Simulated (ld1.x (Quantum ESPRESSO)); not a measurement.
# Pseudopotential generation for Tb: TM, PBE, part 2 of 2

Task: generate the file, and judge it by its errors in other configurations, its logarithmic derivatives, its ghosts and its cutoff.

ld1.x (Quantum ESPRESSO) 7.5; PBE, scalar-relativistic. The steps go on from the part before.

### Step 3. Configuration tests

Tb.test.in

```
 &input
   title='Tb', zed=65., rel=1, dft='PBE', iswitch=2,
   config='[Xe] 4f9 5d0.5 6s1.5 6p0'
 /
 &test
   file_pseudo='Tb.UPF', nconf=8,
   configts(1)='4f9 5s2 5p6 5d0.5 6s1.5 6p0',
   configts(2)='4f9 5s2 5p6 5d0 6s2 6p0',
   configts(3)='4f9 5s2 5p6 5d0 6s1 6p0',
   configts(4)='4f9 5s2 5p6 5d0 6s0 6p0',
   configts(5)='4f9 5s2 5p6 5d0 6s1.5 6p0',
   configts(6)='4f9 5s1 5p6 5d0 6s2 6p0',
   configts(7)='4f9 5s2 5p6 5d1 6s0 6p0',
   configts(8)='4f9 5s2 5p6 5d0 6s1 6p1'
 /
```

Run with:

```bash
ld1.x < Tb.test.in > Tb.test.out
```

Tb.test.out, the pseudopotential blocks, each with the warnings that came before it:

```text
     Warning: n=3, l=1 expected 1 nodes, found 0
     ---------------------- Testing the pseudopotential ----------------------

     Tb
     scalar relativistic calculation

     atomic number is 65.00   valence charge is 19.00
     dft =PBE   lsd =0 sic =0 latt =0  beta=0.20 tr2=1.0E-14
     mesh =1263 r(mesh) =  99.54529 xmin = -7.00 dx = 0.01250

     n l     nl             e AE (Ry)        e PS (Ry)    De AE-PS (Ry)
     4 3     4F   1( 9.00)       -0.18834       -0.18795       -0.00039
     1 0     5S   1( 2.00)       -3.45231       -3.45234        0.00003
     2 1     5P   1( 6.00)       -1.79003       -1.79005        0.00002
     3 2     5D   1( 0.50)       -0.07886       -0.07886       -0.00000
     2 0     6S   1( 1.50)       -0.26123       -0.27664        0.01542  !
     3 1     6P   1( 0.00)       -0.08257       -0.08257        0.00000

     eps = 8.4E-15  iter = 19

     Etot =  -23417.800269 Ry,  -11708.900135 Ha, -318615.404078 eV
     Etotps =  -254.858262 Ry,    -127.429131 Ha,   -3467.523297 eV

     Ekin =     344.703094 Ry,     172.351547 Ha,    4689.924521 eV
     Encl =    -517.866425 Ry,    -258.933212 Ha,   -7045.931651 eV
     Ehrt =     243.112279 Ry,     121.556140 Ha,    3307.711065 eV
     Ecxc =     -26.563501 Ry,     -13.281750 Ha,    -361.414842 eV
     Epseu=    -298.243710 Ry,    -149.121855 Ha,   -4057.812392 eV

     ---------------------- End of pseudopotential test ----------------------

     ---------------------- Testing the pseudopotential ----------------------

     Tb
     scalar relativistic calculation

     atomic number is 65.00   valence charge is 19.00
     dft =PBE   lsd =0 sic =0 latt =0  beta=0.20 tr2=1.0E-14
     mesh =1263 r(mesh) =  99.54529 xmin = -7.00 dx = 0.01250

     n l     nl             e AE (Ry)        e PS (Ry)    De AE-PS (Ry)
     4 3     4F   1( 9.00)       -0.22265       -0.21138       -0.01127  !
     1 0     5S   1( 2.00)       -3.48997       -3.48216       -0.00781  !
     2 1     5P   1( 6.00)       -1.82491       -1.81801       -0.00691  !
     3 2     5D   1( 0.00)       -0.09556       -0.09184       -0.00372
     2 0     6S   1( 2.00)       -0.27228       -0.28577        0.01349  !
     3 1     6P   1( 0.00)       -0.08613       -0.08613        0.00000

     eps = 6.2E-15  iter = 22

     Etot =  -23417.890058 Ry,  -11708.945029 Ha, -318616.625721 eV
     Etotps =  -254.956266 Ry,    -127.478133 Ha,   -3468.856715 eV
     dEtot_ae =      -0.089789 Ry
     dEtot_ps =      -0.098004 Ry,   Delta E=       0.008215 Ry

     Ekin =     344.396653 Ry,     172.198327 Ha,    4685.755178 eV
     Encl =    -517.269830 Ry,    -258.634915 Ha,   -7037.814570 eV
     Ehrt =     242.644527 Ry,     121.322264 Ha,    3301.346976 eV
     Ecxc =     -26.530255 Ry,     -13.265128 Ha,    -360.962514 eV
     Epseu=    -298.197361 Ry,    -149.098681 Ha,   -4057.181784 eV

     ---------------------- End of pseudopotential test ----------------------

     ---------------------- Testing the pseudopotential ----------------------

     Tb
     scalar relativistic calculation

     atomic number is 65.00   valence charge is 19.00
     dft =PBE   lsd =0 sic =0 latt =0  beta=0.20 tr2=1.0E-14
     mesh =1263 r(mesh) =  99.54529 xmin = -7.00 dx = 0.01250

     n l     nl             e AE (Ry)        e PS (Ry)    De AE-PS (Ry)
     4 3     4F   1( 9.00)       -0.68946       -0.69224        0.00278
     1 0     5S   1( 2.00)       -3.96157       -3.96775        0.00619  !
     2 1     5P   1( 6.00)       -2.29533       -2.30181        0.00648  !
     3 2     5D   1( 0.00)       -0.51132       -0.51588        0.00456
     2 0     6S   1( 1.00)       -0.64230       -0.66851        0.02621  !
     3 1     6P   1( 0.00)       -0.39677       -0.11903       -0.27774  !

     eps = 4.9E-15  iter = 17

     Etot =  -23417.437082 Ry,  -11708.718541 Ha, -318610.462666 eV
     Etotps =  -254.483707 Ry,    -127.241854 Ha,   -3462.427228 eV
     dEtot_ae =       0.363187 Ry
     dEtot_ps =       0.374554 Ry,   Delta E=      -0.011367 Ry

     Ekin =     345.147138 Ry,     172.573569 Ha,    4695.966040 eV
     Encl =    -508.039761 Ry,    -254.019881 Ha,   -6912.233086 eV
     Ehrt =     233.782048 Ry,     116.891024 Ha,    3180.766806 eV
     Ecxc =     -26.238417 Ry,     -13.119209 Ha,    -356.991855 eV
     Epseu=    -299.134715 Ry,    -149.567357 Ha,   -4069.935132 eV

     ---------------------- End of pseudopotential test ----------------------

     ---------------------- Testing the pseudopotential ----------------------

     Tb
     scalar relativistic calculation

     atomic number is 65.00   valence charge is 19.00
     dft =PBE   lsd =0 sic =0 latt =0  beta=0.20 tr2=1.0E-14
     mesh =1263 r(mesh) =  99.54529 xmin = -7.00 dx = 0.01250

     n l     nl             e AE (Ry)        e PS (Ry)    De AE-PS (Ry)
     4 3     4F   1( 9.00)       -1.23653       -1.26282        0.02629  !
     1 0     5S   1( 2.00)       -4.51437       -4.54150        0.02713  !
     2 1     5P   1( 6.00)       -2.84375       -2.86951        0.02577  !
     3 2     5D   1( 0.00)       -0.99868       -1.01643        0.01774  !
     2 0     6S   1( 0.00)       -1.05344       -1.09985        0.04641  !
     3 1     6P   1( 0.00)       -0.73916       -0.75194        0.01277  !

     eps = 4.5E-15  iter = 14

     Etot =  -23416.590081 Ry,  -11708.295041 Ha, -318598.938634 eV
     Etotps =  -253.601093 Ry,    -126.800546 Ha,   -3450.418641 eV
     dEtot_ae =       1.210188 Ry
     dEtot_ps =       1.257169 Ry,   Delta E=      -0.046981 Ry

     Ekin =     346.312431 Ry,     173.156216 Ha,    4711.820665 eV
     Encl =    -497.093526 Ry,    -248.546763 Ha,   -6763.301972 eV
     Ehrt =     223.789101 Ry,     111.894550 Ha,    3044.805831 eV
     Ecxc =     -25.919437 Ry,     -12.959719 Ha,    -352.651908 eV
     Epseu=    -300.689661 Ry,    -150.344831 Ha,   -4091.091257 eV

     ---------------------- End of pseudopotential test ----------------------

     ---------------------- Testing the pseudopotential ----------------------

     Tb
     scalar relativistic calculation

     atomic number is 65.00   valence charge is 19.00
     dft =PBE   lsd =0 sic =0 latt =0  beta=0.20 tr2=1.0E-14
     mesh =1263 r(mesh) =  99.54529 xmin = -7.00 dx = 0.01250

     n l     nl             e AE (Ry)        e PS (Ry)    De AE-PS (Ry)
     4 3     4F   1( 9.00)       -0.44488       -0.43976       -0.00513  !
     1 0     5S   1( 2.00)       -3.71441       -3.71292       -0.00149
     2 1     5P   1( 6.00)       -2.04906       -2.04827       -0.00078
     3 2     5D   1( 0.00)       -0.29307       -0.29292       -0.00015
     2 0     6S   1( 1.50)       -0.45114       -0.47030        0.01916  !
     3 1     6P   1( 0.00)       -0.23475       -0.07042       -0.16432  !

     eps = 8.8E-15  iter = 15

     Etot =  -23417.709843 Ry,  -11708.854922 Ha, -318614.173770 eV
     Etotps =  -254.767860 Ry,    -127.383930 Ha,   -3466.293327 eV
     dEtot_ae =       0.090426 Ry
     dEtot_ps =       0.090401 Ry,   Delta E=       0.000025 Ry

     Ekin =     344.723750 Ry,     172.361875 Ha,    4690.205550 eV
     Encl =    -512.886702 Ry,    -256.443351 Ha,   -6978.179080 eV
     Ehrt =     238.379156 Ry,     119.189578 Ha,    3243.313646 eV
     Ecxc =     -26.388881 Ry,     -13.194441 Ha,    -359.039019 eV
     Epseu=    -298.595183 Ry,    -149.297591 Ha,   -4062.594424 eV

     ---------------------- End of pseudopotential test ----------------------

     ---------------------- Testing the pseudopotential ----------------------

     Tb
     scalar relativistic calculation

     atomic number is 65.00   valence charge is 19.00
     dft =PBE   lsd =0 sic =0 latt =0  beta=0.20 tr2=1.0E-14
     mesh =1263 r(mesh) =  99.54529 xmin = -7.00 dx = 0.01250

     n l     nl             e AE (Ry)        e PS (Ry)    De AE-PS (Ry)
     4 3     4F   1( 9.00)       -1.12007       -1.07876       -0.04131  !
     1 0     5S   1( 1.00)       -4.36382       -4.34181       -0.02201  !
     2 1     5P   1( 6.00)       -2.65281       -2.63536       -0.01744  !
     3 2     5D   1( 0.00)       -0.72211       -0.70657       -0.01554  !
     2 0     6S   1( 2.00)       -0.75885       -0.78621        0.02736  !
     3 1     6P   1( 0.00)       -0.46987       -0.46683       -0.00304

     eps = 8.0E-15  iter = 20

     Etot =  -23413.977950 Ry,  -11706.988975 Ha, -318563.398776 eV
     Etotps =  -251.055335 Ry,    -125.527668 Ha,   -3415.781849 eV
     dEtot_ae =       3.822319 Ry
     dEtot_ps =       3.802926 Ry,   Delta E=       0.019393 Ry

     Ekin =     351.295599 Ry,     175.647800 Ha,    4779.620122 eV
     Encl =    -499.309276 Ry,    -249.654638 Ha,   -6793.448788 eV
     Ehrt =     227.390218 Ry,     113.695109 Ha,    3093.801522 eV
     Ecxc =     -25.684932 Ry,     -12.842466 Ha,    -349.461309 eV
     Epseu=    -304.746944 Ry,    -152.373472 Ha,   -4146.293396 eV

     ---------------------- End of pseudopotential test ----------------------

     ---------------------- Testing the pseudopotential ----------------------

     Tb
     scalar relativistic calculation

     atomic number is 65.00   valence charge is 19.00
     dft =PBE   lsd =0 sic =0 latt =0  beta=0.20 tr2=1.0E-14
     mesh =1263 r(mesh) =  99.54529 xmin = -7.00 dx = 0.01250

     n l     nl             e AE (Ry)        e PS (Ry)    De AE-PS (Ry)
     4 3     4F   1( 9.00)       -0.56756       -0.59558        0.02802  !
     1 0     5S   1( 2.00)       -3.83185       -3.85494        0.02308  !
     2 1     5P   1( 6.00)       -2.17349       -2.19461        0.02113  !
     3 2     5D   1( 1.00)       -0.43214       -0.44572        0.01358  !
     2 0     6S   1( 0.00)       -0.58770       -0.61817        0.03047  !
     3 1     6P   1( 0.00)       -0.35860       -0.13208       -0.22652  !

     eps = 4.5E-15  iter = 26

     Etot =  -23417.293439 Ry,  -11708.646719 Ha, -318608.508297 eV
     Etotps =  -254.320848 Ry,    -127.160424 Ha,   -3460.211418 eV
     dEtot_ae =       0.506831 Ry
     dEtot_ps =       0.537413 Ry,   Delta E=      -0.030583 Ry

     Ekin =     345.891798 Ry,     172.945899 Ha,    4706.097664 eV
     Encl =    -510.282739 Ry,    -255.141370 Ha,   -6942.750353 eV
     Ehrt =     235.628867 Ry,     117.814433 Ha,    3205.894054 eV
     Ecxc =     -26.381489 Ry,     -13.190744 Ha,    -358.938437 eV
     Epseu=    -299.177286 Ry,    -149.588643 Ha,   -4070.514345 eV

     ---------------------- End of pseudopotential test ----------------------

     BEWARE! Errors in PS-KS equations
     Warning: n=3, l=2 expected 0 nodes, found 1
     Warning: n=4, l=3 expected 0 nodes, found 1
     ---------------------- Testing the pseudopotential ----------------------

     Tb
     scalar relativistic calculation

     atomic number is 65.00   valence charge is 19.00
     dft =PBE   lsd =0 sic =0 latt =0  beta=0.20 tr2=1.0E-14
     mesh =1263 r(mesh) =  99.54529 xmin = -7.00 dx = 0.01250

     n l     nl             e AE (Ry)        e PS (Ry)    De AE-PS (Ry)
     4 3     4F   1( 9.00)       -0.32500       -1.07735        0.75235  !
     1 0     5S   1( 2.00)       -3.59597       -4.35657        0.76060  !
     2 1     5P   1( 6.00)       -1.92982       -2.68559        0.75577  !
     3 2     5D   1( 0.00)       -0.17041       -0.17041        0.00000
     2 0     6S   1( 1.00)       -0.32952       -0.07699       -0.25252  !
     3 1     6P   1( 1.00)       -0.13148       -0.01183       -0.11965  !

     eps = 8.2E-15  iter =123

     Etot =  -23417.697965 Ry,  -11708.848982 Ha, -318614.012157 eV
     Etotps =  -253.731216 Ry,    -126.865608 Ha,   -3452.189066 eV
     dEtot_ae =       0.102304 Ry
     dEtot_ps =       1.127045 Ry,   Delta E=      -1.024741 Ry

     Ekin =     346.321507 Ry,     173.160754 Ha,    4711.944152 eV
     Encl =    -500.619366 Ry,    -250.309683 Ha,   -6811.273468 eV
     Ehrt =     227.000717 Ry,     113.500358 Ha,    3088.502089 eV
     Ecxc =     -26.011518 Ry,     -13.005759 Ha,    -353.904729 eV
     Epseu=    -300.422556 Ry,    -150.211278 Ha,   -4087.457110 eV

     ---------------------- End of pseudopotential test ----------------------
```

1 test gave no usable energy difference (4f9 5s2 5p6 5d0 6s1 6p1).

Excitation and ionisation energies from 4f9 5s2 5p6 5d0.5 6s1.5 6p0, with the error of the potential.

```csv
valence configuration,charge,ΔE all-electron (eV),error AE − PS (meV)
4f9 5s2 5p6 5d0 6s2 6p0,0,-1.222,+112
4f9 5s2 5p6 5d0 6s1 6p0,+1,4.941,-155
4f9 5s2 5p6 5d0 6s0 6p0,+2,16.465,-639
4f9 5s2 5p6 5d0 6s1.5 6p0,+0.5,1.230,+0.3
4f9 5s1 5p6 5d0 6s2 6p0,+1,52.005,+264
4f9 5s2 5p6 5d1 6s0 6p0,+1,6.896,-416
```

### Step 4. Logarithmic derivatives

Taken from the files of the generation run. The phase is arctan(r·u′/u) with u = r·R, unwrapped, with energies in Ry. A pole is an energy at which the radial function vanishes at the test radius. The pseudo phase is shifted by a multiple of π to meet the all-electron one at the reference energy. Levels narrower than the energy grid can be missing from the poles. The last column is the largest difference on the grid between −1 and +1 Ry.

| channel | radius (bohr) | reference (Ry) | poles AE | poles PS | window around the reference with phases within 0.05 rad (Ry) | largest difference near zero (rad) |
| --- | --- | --- | --- | --- | --- | --- |
| s | 3.74 | -3.45 | -3.45, 0.80 | -3.45, 0.64, 3.72 | below -0.5 | 0.167 |
| p | 3.74 | -1.79 | -1.77, 1.64 | -1.77, 1.61 | below 3.1 | 0.023 |
| d | 3.74 | -0.08 | 0.27, 3.25 | 0.27, 3.44 | below 1.2 | 0.016 |
| f | 3.74 | -0.19 | -0.18, 2.20 | -0.18, 2.25 | below 3.1 | 0.033 |

Phases (rad) along the scan:

```tsv
E (Ry)	s AE	s PS	f AE	f PS
-5.00	1.444	1.444	1.456	1.456
-4.48	1.435	1.435	1.450	1.450
-3.96	1.425	1.425	1.444	1.444
-3.44	-1.665	-1.665	1.435	1.435
-2.92	-1.742	-1.742	1.425	1.425
-2.40	-1.766	-1.766	1.413	1.413
-1.88	-1.802	-1.802	1.397	1.397
-1.36	-1.866	-1.867	1.374	1.374
-0.84	-2.028	-2.036	1.340	1.340
-0.32	-3.022	-3.190	1.260	1.260
0.20	-4.471	-4.526	-1.948	-1.947
0.72	-4.694	-4.733	-2.348	-2.340
1.24	-4.798	-4.857	-4.070	-4.044
1.76	-4.904	-5.077	-4.580	-4.569
2.28	-5.134	-6.734	-4.729	-4.718
2.80	-6.499	-7.644	-4.845	-4.823
3.32	-7.532	-7.792	-5.078	-4.991
3.84	-7.711	-7.871	-6.865	-5.977
4.36	-7.785	-7.950	-7.633	-7.523
4.88	-7.830	-8.135	-7.765	-7.722
```

### Step 5. Cutoff and ghost test in a Bessel basis

This step uses the generator's waves and projectors in a separate script. Basis: spherical Bessel functions vanishing at 20 bohr, q² up to the cutoff; potential fixed at the reference.

Even at 400 Ry an occupied level stays 7 mRy from its reference, so no cutoffs are read. The ghost test is not conclusive.

### Step 6. Results

This closing draws on all 2 parts.

| quantity | value |
| --- | --- |
| cutoffs | not determined |
| bound ghosts | not determined |
| largest miss of a reference level | 210 meV (6s) |
| largest test error (AE − PS) | -639 meV, for 4f9 5s2 5p6 5d0 6s0 6p0 (1 test unsolved) |
| largest phase difference near zero energy, channels read | 0.167 rad |

In words: Already in the reference configuration the 6s level is off by 210 meV; it has no partial wave or projector of its own. The worst unpolarised test, 4f9 5s2 5p6 5d0 6s0 6p0, is off by 639 meV on 16.5 eV; by total energies transferability rates as poor. Of the tests 1 gave no usable energy difference, which is a warning in itself. Even at 400 Ry an occupied level stays 7 mRy from its reference, so no cutoffs are read. Ghosts could not be judged. Near zero energy the largest phase difference among the channels read is 0.17 rad, in the s channel.

Time and hardware: the run behind this took 2.9 s (wall time) on one thread of Arm Neoverse V1. The machine was shared with other jobs.
